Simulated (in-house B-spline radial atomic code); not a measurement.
# Os¹⁰⁺: excited configurations

Wanted: excitation energies of Os¹⁰⁺ as differences of total energies (ΔSCF).

Program: in-house B-spline radial atomic code version 1. Level of theory: Dirac-Hartree-Fock, average of configuration, Fermi nucleus, basis-set limit. These are calculated values, not measurements, unless marked.

## Step 1: What is computed

* element: osmium (Z = 76)
* charge: +10
* electrons: 66
* configuration: [Kr] 4d10 4f14 5s2 5p4
* Hamiltonian: Dirac-Coulomb
* nucleus: Fermi, rms radius 5.413 fm

Outer shells as boxes (Hund's rule):

[Kr] 4d10 4f14 5s2 5p4
```
[Kr] core
4d [↑↓][↑↓][↑↓][↑↓][↑↓]
4f [↑↓][↑↓][↑↓][↑↓][↑↓][↑↓][↑↓]
5s [↑↓]
5p [↑↓][↑ ][↑ ]
```

The boxes draw the filling by Hund's rule, which heavy ions in jj coupling don't follow; these runs average over all states of the configuration.

Input settings:

```ini
Z = 76
electrons = 66.0
configuration = [Kr] 4d10 4f14 5s2 5p4
hamiltonian = dirac
method = hf
spin_polarised = False
nucleus = fermi
rms_radius = 5.4126
mass_number = 192
atomic_mass = 191.961478765
speed_of_light = 137.035999084
```

The reference is known from an earlier run: -17243.126904 hartree in all. Up to eight levels, counted from the top:

```tsv
orbital	occupation	energy (eV)	<r> (bohr)
4p3/2	4	-665.20	0.4682
4d3/2	4	-484.16	0.4811
4d5/2	6	-468.98	0.4920
5s1/2	2	-260.43	0.9668
4f5/2	6	-237.74	0.5330
4f7/2	8	-234.75	0.5398
5p1/2	1.33333	-223.05	1.025
5p3/2	2.66667	-207.79	1.091
```

## Step 2: Configuration [Kr] 4d10 4f14 5s2 5p3 8f1

Settings: those of step 1 with these lines changed.

```diff
@@ -2,3 +2,3 @@
 electrons = 66.0
-configuration = [Kr] 4d10 4f14 5s2 5p4
+configuration = [Kr] 4d10 4f14 5s2 5p3 8f1
 hamiltonian = dirac
```

From the run's result record (rounded, not every field):

```text
{
  "status": "converged",
  "scf [iteration, energy, orbital gradient]": [
    [1, -17182.19905, 1.4],
    [2, -17211.0073117, 1.6],
    [3, -17235.4916906, 0.284],
    [4, -17236.4675864, 0.0972],
    [5, -17236.5133734, 0.0229],
    [6, -17236.5182466, 0.0144],
    [7, -17236.5204291, 0.000526],
    [8, -17236.5204305, 0.000144],
    [9, -17236.5204307, 3.07e-06],
    [10, -17236.5204307, 5.06e-08]
  ],
  "energy [hartree]": {"total": -17236.5204307, "kinetic": 19553.4800489, "nuclear": -42738.9757277, "coulomb": 6275.49951152, "exact_exchange": -326.524263385},
  "breit [hartree]": {"gaunt": 21.10003, "retardation": -2.234603, "frequency_dependence": -0.3817896},
  "qed [hartree]": {"self_energy": 15.52867, "uehling": -3.004621, "wichmann_kroll": 0.1241469},
  "recoil [hartree]": 0.03019416,
  "total_with_corrections [hartree]": -17205.3583983,
  "orbitals [hartree, bohr; first row names the columns]": [
    ["name", "occ", "eps", "<r>"],
    ["1s1/2", 2.0, -2739.4238, 0.017734],
    ["2s1/2", 2.0, -487.98028, 0.074208],
    ["2p1/2", 2.0, -466.50563, 0.061376],
    ["2p3/2", 4.0, -410.11637, 0.069525],
    ["3s1/2", 2.0, -121.14755, 0.19291],
    ["3p1/2", 2.0, -111.5883, 0.18334],
    ["3p3/2", 4.0, -99.105591, 0.19826],
    ["3d3/2", 4.0, -83.332653, 0.17348],
    ["3d5/2", 6.0, -80.65469, 0.17807],
    ["4s1/2", 2.0, -32.156824, 0.43161],
    ["4p1/2", 2.0, -28.097126, 0.43658],
    ["4p3/2", 4.0, -25.131697, 0.46803],
    ["4d3/2", 4.0, -18.483097, 0.48052],
    ["4d5/2", 6.0, -17.924839, 0.4914],
    ["4f5/2", 6.0, -9.421526, 0.53006],
    ["4f7/2", 8.0, -9.3116702, 0.53674],
    ["5s1/2", 2.0, -10.103796, 0.95774],
    ["5p1/2", 1.0, -8.7720932, 1.0129],
    ["5p3/2", 2.0, -8.1970641, 1.0758],
    ["8f5/2", 0.42857, -1.1962501, 6.3693],
    ["8f7/2", 0.57143, -1.1939843, 6.3826]
  ],
  "sum_r [bohr^k]": {"-1": 562.3902, "1": 31.30293, "2": 61.71471},
  "energy_minus_base [hartree]": 6.60647293,
  "energy_minus_base_with_corrections [hartree]": 6.59789085
}
```

Run time: 1.6 s. Hardware: 1 thread, shared host.

energy_minus_base is the energy less that of the reference run.

## Step 3: Run with [Kr] 4d10 4f13 5s2 5p4 8p1

Settings: those of step 2 with these lines changed.

```diff
@@ -2,3 +2,3 @@
 electrons = 66.0
-configuration = [Kr] 4d10 4f14 5s2 5p3 8f1
+configuration = [Kr] 4d10 4f13 5s2 5p4 8p1
 hamiltonian = dirac
```

Main fields:

```text
{
  "status": "converged",
  "scf [iteration, energy, orbital gradient]": [
    [1, -17180.9129261, 1.34],
    [2, -17213.4611978, 1.57],
    [3, -17235.2757631, 0.286],
    [4, -17236.3232673, 0.102],
    [5, -17236.3742881, 0.0308],
    [6, -17236.3833739, 0.0136],
    [7, -17236.3851542, 0.000684],
    [8, -17236.3851573, 0.000151],
    [9, -17236.3851575, 3.7e-06],
    [10, -17236.3851575, 6e-08]
  ],
  "energy [hartree]": {"total": -17236.3851574, "kinetic": 19554.8191002, "nuclear": -42718.2405, "coulomb": 6252.05632153, "exact_exchange": -325.020079257},
  "breit [hartree]": {"gaunt": 21.11696, "retardation": -2.23739, "frequency_dependence": -0.3823969},
  "qed [hartree]": {"self_energy": 15.5312, "uehling": -3.004858, "wichmann_kroll": 0.1241575},
  "recoil [hartree]": 0.03021328,
  "total_with_corrections [hartree]": -17205.2072738,
  "orbitals [hartree, bohr; first row names the columns]": [
    ["name", "occ", "eps", "<r>"],
    ["1s1/2", 2.0, -2739.7181, 0.017734],
    ["2s1/2", 2.0, -488.34919, 0.074213],
    ["2p1/2", 2.0, -466.86155, 0.061381],
    ["2p3/2", 4.0, -410.4818, 0.06953],
    ["3s1/2", 2.0, -121.59187, 0.19292],
    ["3p1/2", 2.0, -112.0292, 0.18334],
    ["3p3/2", 4.0, -99.548968, 0.19825],
    ["3d3/2", 4.0, -83.761459, 0.17348],
    ["3d5/2", 6.0, -81.085594, 0.17807],
    ["4s1/2", 2.0, -32.53045, 0.43054],
    ["4p1/2", 2.0, -28.463477, 0.43525],
    ["4p3/2", 4.0, -25.477184, 0.46636],
    ["4d3/2", 4.0, -18.79721, 0.47807],
    ["4d5/2", 6.0, -18.23296, 0.48871],
    ["4f5/2", 5.5714, -9.7501125, 0.52141],
    ["4f7/2", 7.4286, -9.6375086, 0.52766],
    ["5s1/2", 2.0, -10.279306, 0.9493],
    ["5p1/2", 1.3333, -8.8696325, 1.0023],
    ["5p3/2", 2.6667, -8.2731742, 1.0645],
    ["8p1/2", 0.33333, -1.7539961, 4.6561],
    ["8p3/2", 0.66667, -1.7059545, 4.7892]
  ],
  "sum_r [bohr^k]": {"-1": 562.1174, "1": 29.97754, "2": 41.51082},
  "energy_minus_base [hartree]": 6.74174619,
  "energy_minus_base_with_corrections [hartree]": 6.74901528
}
```

Wall time 1.7 s (1 thread, shared host).

## Step 4: Configuration [Kr] 4d10 4f13 5s2 5p4 6d1

Settings: those of step 3 with these lines changed.

```diff
@@ -2,3 +2,3 @@
 electrons = 66.0
-configuration = [Kr] 4d10 4f13 5s2 5p4 8p1
+configuration = [Kr] 4d10 4f13 5s2 5p4 6d1
 hamiltonian = dirac
```

Main fields:

```text
{
  "status": "converged",
  "scf [iteration, energy, orbital gradient]": [
    [1, -17182.6928366, 1.33],
    [2, -17214.3115133, 1.58],
    [3, -17236.7795155, 0.284],
    [4, -17237.796625, 0.1],
    [5, -17237.8467554, 0.0284],
    [6, -17237.8545414, 0.0138],
    [7, -17237.8564086, 0.000641],
    [8, -17237.8564112, 0.000145],
    [9, -17237.8564114, 3.76e-06],
    [10, -17237.8564114, 8.85e-08]
  ],
  "energy [hartree]": {"total": -17237.8564114, "kinetic": 19556.2159502, "nuclear": -42735.578394, "coulomb": 6266.57405816, "exact_exchange": -325.068025686},
  "breit [hartree]": {"gaunt": 21.11692, "retardation": -2.237409, "frequency_dependence": -0.382351},
  "qed [hartree]": {"self_energy": 15.53099, "uehling": -3.004831, "wichmann_kroll": 0.1241563},
  "recoil [hartree]": 0.03021594,
  "total_with_corrections [hartree]": -17206.6787186,
  "orbitals [hartree, bohr; first row names the columns]": [
    ["name", "occ", "eps", "<r>"],
    ["1s1/2", 2.0, -2739.488, 0.017734],
    ["2s1/2", 2.0, -488.11737, 0.074213],
    ["2p1/2", 2.0, -466.62964, 0.061381],
    ["2p3/2", 4.0, -410.24996, 0.069531],
    ["3s1/2", 2.0, -121.36466, 0.19292],
    ["3p1/2", 2.0, -111.80154, 0.18334],
    ["3p3/2", 4.0, -99.321793, 0.19826],
    ["3d3/2", 4.0, -83.533898, 0.17349],
    ["3d5/2", 6.0, -80.858191, 0.17807],
    ["4s1/2", 2.0, -32.308017, 0.43057],
    ["4p1/2", 2.0, -28.241224, 0.43528],
    ["4p3/2", 4.0, -25.255331, 0.46641],
    ["4d3/2", 4.0, -18.576759, 0.47813],
    ["4d5/2", 6.0, -18.012697, 0.48878],
    ["4f5/2", 5.5714, -9.5298875, 0.52181],
    ["4f7/2", 7.4286, -9.4173951, 0.52809],
    ["5s1/2", 2.0, -10.073002, 0.95036],
    ["5p1/2", 1.3333, -8.6662612, 1.0037],
    ["5p3/2", 2.6667, -8.0720388, 1.0662],
    ["6d3/2", 0.4, -3.2129887, 2.3696],
    ["6d5/2", 0.6, -3.1811832, 2.3953]
  ],
  "sum_r [bohr^k]": {"-1": 562.3455, "1": 27.63277, "2": 22.83042},
  "energy_minus_base [hartree]": 5.27049228,
  "energy_minus_base_with_corrections [hartree]": 5.27757055
}
```

Run time: 1.6 s. Hardware: 1 thread, shared host.

Radial density 4πr²n(r) and radial functions P(r) = rR(r):

```tsv
r (bohr)	4πr²n	4f7/2	5p3/2	6d5/2
0.00192	22.86	0.0000	0.0046	0.0000
0.00298	40.45	0.0000	0.0102	0.0001
0.00463	65.58	0.0000	0.0222	0.0003
0.00720	92.93	0.0000	0.0470	0.0009
0.0112	108.4	0.0001	0.0937	0.0029
0.0174	102.0	0.0007	0.1699	0.0092
0.0271	98.03	0.0036	0.2636	0.0268
0.0421	128.2	0.0160	0.3022	0.0684
0.0654	133.6	0.0631	0.1459	0.1424
0.102	109.0	0.2115	-0.2411	0.2110
0.158	128.9	0.5507	-0.4147	0.1431
0.246	74.55	1.0668	0.1542	-0.1393
0.382	80.16	1.4040	0.6369	-0.3098
0.594	46.49	1.1806	-0.2012	0.0554
0.923	15.43	0.5900	-1.1431	0.5033
1.44	2.926	0.1419	-0.7407	0.0217
2.23	0.6787	0.0112	-0.1221	-0.7830
3.47	0.1688	0.0001	-0.0031	-0.4163
5.39	0.0007988	0.0000	0.0000	-0.0291
8.38	1.348e-08	0.0000	0.0000	-0.0001
```

Clear maxima of the radial density (full grid of the record): 0.011, 0.052, 0.16, 0.38 bohr.

## Step 5: Run with [Kr] 4d10 4f13 5s2 5p4 5f1

Settings: those of step 4 with these lines changed.

```diff
@@ -2,3 +2,3 @@
 electrons = 66.0
-configuration = [Kr] 4d10 4f13 5s2 5p4 6d1
+configuration = [Kr] 4d10 4f13 5s2 5p4 5f1
 hamiltonian = dirac
```

Main fields:

```text
{
  "status": "converged",
  "scf [iteration, energy, orbital gradient]": [
    [1, -17185.2149826, 1.28],
    [2, -17212.1211065, 1.6],
    [3, -17236.5300958, 0.309],
    [4, -17238.2367645, 0.0857],
    [5, -17238.3270928, 0.036],
    [6, -17238.3386988, 0.0164],
    [7, -17238.3417523, 0.00167],
    [8, -17238.341781, 8.28e-05],
    [9, -17238.341781, 2.73e-06],
    [10, -17238.341781, 2.27e-07]
  ],
  "energy [hartree]": {"total": -17238.3417811, "kinetic": 19556.6078269, "nuclear": -42746.3920188, "coulomb": 6276.55690019, "exact_exchange": -325.114489392},
  "breit [hartree]": {"gaunt": 21.11519, "retardation": -2.237136, "frequency_dependence": -0.3823306},
  "qed [hartree]": {"self_energy": 15.53083, "uehling": -3.004814, "wichmann_kroll": 0.1241556},
  "recoil [hartree]": 0.03021748,
  "total_with_corrections [hartree]": -17207.1656733,
  "orbitals [hartree, bohr; first row names the columns]": [
    ["name", "occ", "eps", "<r>"],
    ["1s1/2", 2.0, -2739.3448, 0.017734],
    ["2s1/2", 2.0, -487.96774, 0.074212],
    ["2p1/2", 2.0, -466.48157, 0.06138],
    ["2p3/2", 4.0, -410.10077, 0.06953],
    ["3s1/2", 2.0, -121.20422, 0.19292],
    ["3p1/2", 2.0, -111.64186, 0.18334],
    ["3p3/2", 4.0, -99.161694, 0.19826],
    ["3d3/2", 4.0, -83.37521, 0.17349],
    ["3d5/2", 6.0, -80.699255, 0.17807],
    ["4s1/2", 2.0, -32.152144, 0.43062],
    ["4p1/2", 2.0, -28.085647, 0.43534],
    ["4p3/2", 4.0, -25.100872, 0.46648],
    ["4d3/2", 4.0, -18.422486, 0.47824],
    ["4d5/2", 6.0, -17.858683, 0.4889],
    ["4f5/2", 5.5714, -9.3785746, 0.52206],
    ["4f7/2", 7.4286, -9.2662807, 0.52835],
    ["5s1/2", 2.0, -9.9280925, 0.95213],
    ["5p1/2", 1.3333, -8.525081, 1.0066],
    ["5p3/2", 2.6667, -7.9348952, 1.07],
    ["5f5/2", 0.42857, -3.6875138, 1.7009],
    ["5f7/2", 0.57143, -3.6773169, 1.7084]
  ],
  "sum_r [bohr^k]": {"-1": 562.4878, "1": 26.97537, "2": 19.81311},
  "energy_minus_base [hartree]": 4.78512258,
  "energy_minus_base_with_corrections [hartree]": 4.79061576
}
```

It took 1.6 s on 1 thread, shared host.

## Step 6: Configuration [Kr] 4d10 4f14 5s2 5p3 5g1

Settings: those of step 5 with these lines changed.

```diff
@@ -2,3 +2,3 @@
 electrons = 66.0
-configuration = [Kr] 4d10 4f13 5s2 5p4 5f1
+configuration = [Kr] 4d10 4f14 5s2 5p3 5g1
 hamiltonian = dirac
```

Main fields:

```text
{
  "status": "converged",
  "scf [iteration, energy, orbital gradient]": [
    [1, -17183.3272779, 1.41],
    [2, -17211.9330982, 1.59],
    [3, -17236.7681071, 0.279],
    [4, -17237.7366316, 0.0957],
    [5, -17237.7834887, 0.0236],
    [6, -17237.7887006, 0.0138],
    [7, -17237.7906733, 0.000553],
    [8, -17237.7906753, 0.000145],
    [9, -17237.7906755, 2.91e-06],
    [10, -17237.7906755, 9.25e-08]
  ],
  "energy [hartree]": {"total": -17237.7906755, "kinetic": 19554.7529075, "nuclear": -42757.6613306, "coulomb": 6291.63908835, "exact_exchange": -326.5213408},
  "breit [hartree]": {"gaunt": 21.09997, "retardation": -2.234592, "frequency_dependence": -0.3817901},
  "qed [hartree]": {"self_energy": 15.52868, "uehling": -3.004622, "wichmann_kroll": 0.1241469},
  "recoil [hartree]": 0.03019748,
  "total_with_corrections [hartree]": -17206.6286857,
  "orbitals [hartree, bohr; first row names the columns]": [
    ["name", "occ", "eps", "<r>"],
    ["1s1/2", 2.0, -2739.178, 0.017734],
    ["2s1/2", 2.0, -487.73476, 0.074208],
    ["2p1/2", 2.0, -466.26004, 0.061376],
    ["2p3/2", 4.0, -409.87083, 0.069525],
    ["3s1/2", 2.0, -120.90185, 0.19291],
    ["3p1/2", 2.0, -111.34262, 0.18334],
    ["3p3/2", 4.0, -98.859759, 0.19826],
    ["3d3/2", 4.0, -83.086958, 0.17348],
    ["3d5/2", 6.0, -80.408963, 0.17807],
    ["4s1/2", 2.0, -31.907519, 0.43159],
    ["4p1/2", 2.0, -27.847764, 0.43655],
    ["4p3/2", 4.0, -24.881854, 0.46799],
    ["4d3/2", 4.0, -18.23316, 0.48047],
    ["4d5/2", 6.0, -17.67476, 0.49135],
    ["4f5/2", 6.0, -9.171287, 0.53001],
    ["4f7/2", 8.0, -9.0613647, 0.53669],
    ["5s1/2", 2.0, -9.8505475, 0.95809],
    ["5p1/2", 1.0, -8.5195059, 1.0136],
    ["5p3/2", 2.0, -7.9453537, 1.0769],
    ["5g7/2", 0.44444, -2.464982, 2.3891],
    ["5g9/2", 0.55556, -2.4655657, 2.3879]
  ],
  "sum_r [bohr^k]": {"-1": 562.6361, "1": 27.31656, "2": 22.19591},
  "energy_minus_base [hartree]": 5.33622815,
  "energy_minus_base_with_corrections [hartree]": 5.32760345
}
```

Run time: 2.3 s. Hardware: 1 thread, shared host.

## Step 7: Configuration [Kr] 4d10 4f13 5s2 5p4 9s1

Settings: those of step 6 with these lines changed.

```diff
@@ -2,3 +2,3 @@
 electrons = 66.0
-configuration = [Kr] 4d10 4f14 5s2 5p3 5g1
+configuration = [Kr] 4d10 4f13 5s2 5p4 9s1
 hamiltonian = dirac
```

Main fields:

```text
{
  "status": "converged",
  "scf [iteration, energy, orbital gradient]": [
    [1, -17180.500502, 1.34],
    [2, -17212.9319394, 1.57],
    [3, -17234.9156115, 0.29],
    [4, -17235.9619068, 0.101],
    [5, -17236.0126844, 0.0304],
    [6, -17236.0216288, 0.0135],
    [7, -17236.0233909, 0.000613],
    [8, -17236.0233932, 0.000142],
    [9, -17236.0233933, 3.92e-06],
    [10, -17236.0233933, 9.59e-08]
  ],
  "energy [hartree]": {"total": -17236.0233933, "kinetic": 19554.4973306, "nuclear": -42713.9875508, "coulomb": 6248.48006451, "exact_exchange": -325.013237595},
  "breit [hartree]": {"gaunt": 21.11646, "retardation": -2.237285, "frequency_dependence": -0.3823539},
  "qed [hartree]": {"self_energy": 15.53164, "uehling": -3.004953, "wichmann_kroll": 0.1241612},
  "recoil [hartree]": 0.03021296,
  "total_with_corrections [hartree]": -17204.8455052,
  "orbitals [hartree, bohr; first row names the columns]": [
    ["name", "occ", "eps", "<r>"],
    ["1s1/2", 2.0, -2739.776, 0.017734],
    ["2s1/2", 2.0, -488.40619, 0.074213],
    ["2p1/2", 2.0, -466.91835, 0.061381],
    ["2p3/2", 4.0, -410.53845, 0.06953],
    ["3s1/2", 2.0, -121.64779, 0.19292],
    ["3p1/2", 2.0, -112.08464, 0.18334],
    ["3p3/2", 4.0, -99.604327, 0.19825],
    ["3d3/2", 4.0, -83.817119, 0.17348],
    ["3d5/2", 6.0, -81.141226, 0.17807],
    ["4s1/2", 2.0, -32.585622, 0.43053],
    ["4p1/2", 2.0, -28.517879, 0.43525],
    ["4p3/2", 4.0, -25.531505, 0.46636],
    ["4d3/2", 4.0, -18.851741, 0.47805],
    ["4d5/2", 6.0, -18.287465, 0.48869],
    ["4f5/2", 5.5714, -9.8045146, 0.52134],
    ["4f7/2", 7.4286, -9.6918977, 0.5276],
    ["5s1/2", 2.0, -10.331965, 0.94907],
    ["5p1/2", 1.3333, -8.9210377, 1.0023],
    ["5p3/2", 2.6667, -8.3242499, 1.0644],
    ["9s1/2", 1.0, -1.3601667, 6.0944]
  ],
  "sum_r [bohr^k]": {"-1": 562.0615, "1": 31.32523, "2": 57.73616},
  "energy_minus_base [hartree]": 7.10351032,
  "energy_minus_base_with_corrections [hartree]": 7.11078391
}
```

It took 1.9 s on 1 thread, shared host.

## Step 8: The excitation energies

| net move | configuration | energy above the reference (eV) | with Breit, QED, recoil (eV) | largest <r> (bohr) |
| --- | --- | --- | --- | --- |
| 4f → 5f | [Kr] 4d10 4f13 5s2 5p4 5f1 | 130.21 | 130.36 | 1.71 |
| 4f → 6d | [Kr] 4d10 4f13 5s2 5p4 6d1 | 143.42 | 143.61 | 2.40 |
| 5p → 5g | [Kr] 4d10 4f14 5s2 5p3 5g1 | 145.21 | 144.97 | 2.39 |
| 5p → 8f | [Kr] 4d10 4f14 5s2 5p3 8f1 | 179.77 | 179.54 | 6.38 |
| 4f → 8p | [Kr] 4d10 4f13 5s2 5p4 8p1 | 183.45 | 183.65 | 4.79 |
| 4f → 9s | [Kr] 4d10 4f13 5s2 5p4 9s1 | 193.30 | 193.49 | 6.09 |

Quantum defects of the promoted electron, δ = n − ζ/√(−2ε) with ζ = 11 and ε its orbital energy in hartree:

| promotion | δ |
| --- | --- |
| 4f → 6d | 1.648 |
| 5p → 8f | 0.885 |
| 4f → 8p | 2.073 |
| 4f → 9s | 2.331 |

What this shows: The energies run from 130.21 eV (4f → 5f) to 193.30 eV (4f → 9s). Two partly filled shells share a symmetry and can mix in the average, which may lower the energy, for: 4f → 5f; 4f → 8p. These are averages over configurations, without correlation, not spectroscopic levels.
